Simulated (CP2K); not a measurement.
# Two attempts at CH2OSe (SMILES O=C[SeH])

Aim: the energy of CH2OSe at GFN1-xTB.

Program for the calculation: CP2K 2026.2.

3 further runs of the same task are left out: 3 set aside as unsound or not needed.

## Step 1: The molecule

The species is CH2OSe (5 atoms), meant as a singlet with charge 0. SMILES: `O=C[SeH]`. The shape comes from GFN2-xTB, which is rough for such elements, and wasn't checked as a minimum. This is one conformer, not always the lowest.

Bond lengths: O1–C2 1.187 Å, C2–Se3 1.917 Å, C2–H4 1.099 Å, Se3–H5 1.451 Å. Angles: O1–C2–Se3 122.8°, O1–C2–H4 124.8°, Se3–C2–H4 112.4°, C2–Se3–H5 94.7°.

## Step 2: First attempt

molecule.xyz

```xyz
5

O     -0.499890    -1.626090     0.513390
C     -0.372570    -0.521990     0.097100
Se     1.277630     0.447510     0.212740
H     -1.166900     0.060510    -0.390400
H      0.761730     1.640070    -0.432840
```

run.inp

```
&GLOBAL
  PROJECT run
  RUN_TYPE ENERGY
  PRINT_LEVEL MEDIUM
&END GLOBAL

&FORCE_EVAL
  METHOD QUICKSTEP
  &DFT
    &QUICKSTEP
      METHOD XTB
      EPS_DEFAULT 1.0E-10
      &XTB
        GFN_TYPE 1
        CHECK_ATOMIC_CHARGES F
      &END XTB
    &END QS
    # no periodic images
    &POISSON
      PERIODIC NONE
      POISSON_SOLVER ANALYTIC
    &END POISSON
    # SCF settings
    &SCF
      SCF_GUESS ATOMIC
      EPS_SCF 1.0E-07
      MAX_SCF 30
      &OT
        MINIMIZER DIIS
        PRECONDITIONER FULL_ALL
      &END OT
      &OUTER_SCF
        EPS_SCF 1.0E-07
        MAX_SCF 5
      &END OUTER_SCF
    &END SCF
    &PRINT
      &MOMENTS
        PERIODIC F
        REFERENCE COM
        MAX_MOMENT 1
      &END MOMENTS
      &MO_CUBES
        NLUMO 5
        NHOMO -1
        WRITE_CUBE F
      &END MO_CUBES
      &HIRSHFELD OFF
      &END HIRSHFELD
    &END PRINT
  &END DFT
  # structure
  &SUBSYS
    # box in angstrom
    &CELL
      ABC 14.4 15.3 12.9
      PERIODIC NONE
    &END CELL
    &TOPOLOGY
      COORD_FILE_NAME molecule.xyz
      COORD_FILE_FORMAT XYZ
      &CENTER_COORDINATES
      &END CENTER_COORDINATES
    &END TOPOLOGY
  &END SUBSYS
&END FORCE_EVAL
```

Command:

```console
$ OMP_NUM_THREADS=1 cp2k.psmp -i run.inp > run.out 2>&1
```

Output:

```text
Possible matches for unknown subsection

 QUICKSTEP

   keyword UKS in section %__ROOT__%FORCE_EVAL%DFT score:  104
   keyword MULTIP in section %__ROOT__%FORCE_EVAL%DFT score:  104
   keyword ROKS in section %__ROOT__%FORCE_EVAL%DFT score:  103
   enum MULLIKEN in section %__ROOT__%FORCE_EVAL%DFT for keyword PLUS_U_METHOD score:  103
   keyword SUBCELLS in section %__ROOT__%FORCE_EVAL%DFT score:  103

 *******************************************************************************
 *   ___                                                                       *
 *  /   \                                                                      *
 * [ABORT]                                                                     *
 *  \___/               unknown subsection QUICKSTEP of section DFT            *
 *    |                                                                        *
 *  O/|                                                                        *
 * /| |                                                                        *
 * / \                                               input/input_parsing.F:192 *
 *******************************************************************************

 ===== Routine Calling Stack =====

            4 section_vals_parse
            3 section_vals_parse
            2 section_vals_parse
            1 read_input

Program received signal SIGABRT: Process abort signal.

Backtrace for this error:
#0  0x5769746ef957 in ???
#1  0x576994fa4cac in __pthread_kill_implementation
#2  0x576994f4bfb7 in raise
#3  0x576994f35d37 in abort
#4  0x576974dc2d83 in ???
#5  0x576974dc4297 in ???
#6  0x576974f33e77 in ???
#7  0x576974f338f7 in ???
#8  0x576974f338f7 in ???
#9  0x576974809807 in ???
#10  0x576975074e8b in ???
#11  0x576975079d0b in ???
#12  0x576974790db3 in ???
#13  0x57697478ef13 in ???
#14  0x576994f36573 in __libc_start_call_main
#15  0x576994f36657 in __libc_start_main_impl
#16  0x57697478f06f in ???
#17  0xffffffffffffffff in ???
```

Wall time 0.51 s (1 thread of Arm Neoverse N1, shared host); peak memory 0.13 GiB.

## Step 3: Reading the log

The program refused the input.

The log says `\___/               unknown subsection QUICKSTEP of section DFT`. The fault: unknown section.

## Step 4: The mended input

molecule.xyz is that of step 2.

molecule.inp

```
&GLOBAL
 PROJECT molecule
 RUN_TYPE ENERGY
 PRINT_LEVEL MEDIUM
&END GLOBAL

&FORCE_EVAL
 METHOD QS
 &DFT
  &QS
   METHOD XTB
   EPS_DEFAULT 1.0E-10
   &XTB
    GFN_TYPE 1
    CHECK_ATOMIC_CHARGES F
   &END XTB
  &END QS
  ! no periodic images
  &POISSON
   PERIODIC NONE
   POISSON_SOLVER ANALYTIC
  &END POISSON
  &SCF
   SCF_GUESS ATOMIC
   EPS_SCF 1.0E-07
   MAX_SCF 30
   &OT
    MINIMIZER DIIS
    PRECONDITIONER FULL_ALL
   &END OT
   &OUTER_SCF
    EPS_SCF 1.0E-07
    MAX_SCF 5
   &END OUTER_SCF
  &END SCF
  &PRINT
   &MOMENTS
    PERIODIC F
    REFERENCE COM
    MAX_MOMENT 1
   &END MOMENTS
   &MO_CUBES
    NLUMO 5
    NHOMO -1
    WRITE_CUBE F
   &END MO_CUBES
   &HIRSHFELD OFF
   &END HIRSHFELD
  &END PRINT
 &END DFT
 ! structure
 &SUBSYS
  &CELL
   ABC 14.4 15.3 12.9
   PERIODIC NONE
  &END CELL
  &TOPOLOGY
   COORD_FILE_NAME molecule.xyz
   COORD_FILE_FORMAT XYZ
   &CENTER_COORDINATES
   &END CENTER_COORDINATES
  &END TOPOLOGY
 &END SUBSYS
&END FORCE_EVAL
```

Command:

```console
$ OMP_NUM_THREADS=1 cp2k.psmp molecule.inp > molecule.out
```

Output:

```text
CP2K| version string:                                       CP2K version 2026.2
[...]
 GLOBAL| Method name                                                        CP2K
[...]
 GLOBAL| Run type                                                         ENERGY
[...]
                             - Atoms:                                          5
[...]
                             - Spherical basis functions:                     21
[...]
 Number of electrons:                                                         18
[...]
     1 OT DIIS     0.15E+00    0.0     0.21041365       -11.0337740310 -1.10E+01
[...]
    21 OT DIIS     0.15E+00    0.0     0.00000007       -11.2137680141 -4.58E-13
  *** SCF run converged in    21 steps ***
[...]
 TB_DIPOLE| Moment [Debye]          0.75990567       3.19828557      -1.08116358
 TB_DIPOLE| Derivative [a.u.]       0.00000000       0.00000000       0.00000000
[...]
 ENERGY| Total FORCE_EVAL ( QS ) energy [hartree]            -11.213768014091043
[...]
```

It took 0.77 s on 1 thread of Arm Neoverse N1, shared host; peak memory 0.15 GiB.

## Step 5: Summary of results

At GFN1-xTB:

| quantity | value |
| --- | --- |
| total energy | -11.21377 Eh |
| dipole moment (from atomic charges alone) | 3.46 D |
| HOMO energy | -11.64 eV |
| dispersion energy | -3.02 kJ/mol |

What this shows: The dipole comes from point charges on the atoms alone, without atomic dipoles, so it is partial.
